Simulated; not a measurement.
# Mg3SnN2: one candidate of a structure search

Where does this trial cell of Mg3SnN2 go when cell and atoms are let free?

Program: an electronic-structure code. Level of theory: DFT PBE, scalar-relativistic, plane waves, PAW. These are calculated values, not measurements.

### 1 The structure to begin with

It takes space group P6/mmm (No. 191, hexagonal). The conventional cell has a = 4.493 Å, b = 4.493 Å, c = 6.377 Å, α = 90.00°, β = 90.00°, γ = 120.00°. Mg (site symmetry mmm) has 2 Sn at 2.25 Å and 4 Mg at 2.25 Å as nearest neighbours. Sn (site symmetry 6/mmm) has 2 N at 1.79 Å as nearest neighbours. Around N (site symmetry 6mm) lie 1 Sn at 1.79 Å.

Coordinates:

```
CELL_PARAMETERS angstrom
4.49277 0.00000 0.00000
-2.24639 3.89086 0.00000
0.00000 0.00000 6.37687
ATOMIC_POSITIONS crystal
Mg 0.50000 0.00000 0.50000
Mg 0.00000 0.50000 0.50000
Mg 0.50000 0.50000 0.50000
Sn 0.00000 0.00000 0.50000
N 0.00000 0.00000 0.21932
N 0.00000 0.00000 0.78068
```

A structure generator made this guess: random cell by space group and Wyckoff sites (P6/mmm, No. 191). Its size is a rough estimate.

### 2 A first look at the guess

File input.yaml:

```yaml
crystal:
  lattice:
    - [4.492773, 0.0, 0.0]
    - [-2.2463865, 3.89085556, 0.0]
    - [0.0, 0.0, 6.37686665]
  atoms:
    - { symbol: Mg, position: [0.5, 0.0, 0.5] }
    - { symbol: Mg, position: [0.0, 0.5, 0.5] }
    - { symbol: Mg, position: [0.5, 0.5, 0.5] }
    - { symbol: Sn, position: [0.0, 0.0, 0.5] }
    - { symbol: "N", position: [0.0, 0.0, 0.21932367] }
    - { symbol: "N", position: [0.0, 0.0, 0.78067633] }
basis:
  ecutwfc: 420
kpoints:
  mp_grid: { grid: [6, 6, 4] }
hamiltonian:
  xc: pbe
scf:
  occupations: { method: gaussian, width: 0.1 }
  lower_state_search: "off"
output:
  forces: true
  stress: true
  eigenvalues: true
```

Command:

```bash
$ dft run input.yaml --threads 1 --pin off --max-ram 2560MiB --backend cpu --events-out ev --progress --plain --runs-dir out
```

Output, shortened:

```text
[...]
SCF converged after 8 iterations
Free energy (F): -12539.561355 eV
[...]
E sigma→0 (E₀):  -12539.560685 eV
Entropy (-TS):   -0.001339 eV (-0.223 meV/atom)
Fermi energy:    5.919475 eV
[...]
--- Forces (eV/Å), atoms counted from 1 ---
  atom   1  Mg    -0.00000000    -0.00000000     0.00000000
  atom   2  Mg     0.00000000    -0.00000000     0.00000000
  atom   3  Mg     0.00000000     0.00000000     0.00000000
  atom   4  Sn    -0.00000000     0.00000000     0.00000000
  atom   5  N     -0.00000000    -0.00000000    -5.62297128
  atom   6  N      0.00000000     0.00000000     5.62297128
[...]
--- Stress (GPa, compression-positive) ---
       88.406362       0.000000      -0.000000
        0.000000      88.406362      -0.000000
       -0.000000      -0.000000      30.360665
  P = ⅓ Tr σ = 69.0578 GPa (690.578 kbar)
--- Band table (eV; the first three rows and the last of 21) ---
[...]
```

Wall time 4.6 s (1 thread of Intel Xeon Platinum 8259CL at 2.50GHz (Skylake/Cascade Lake), shared host); peak memory 0.44 GiB.

A guess like this is first relaxed loosely on the coarse mesh.

(Part 1 of 4 ends here.)
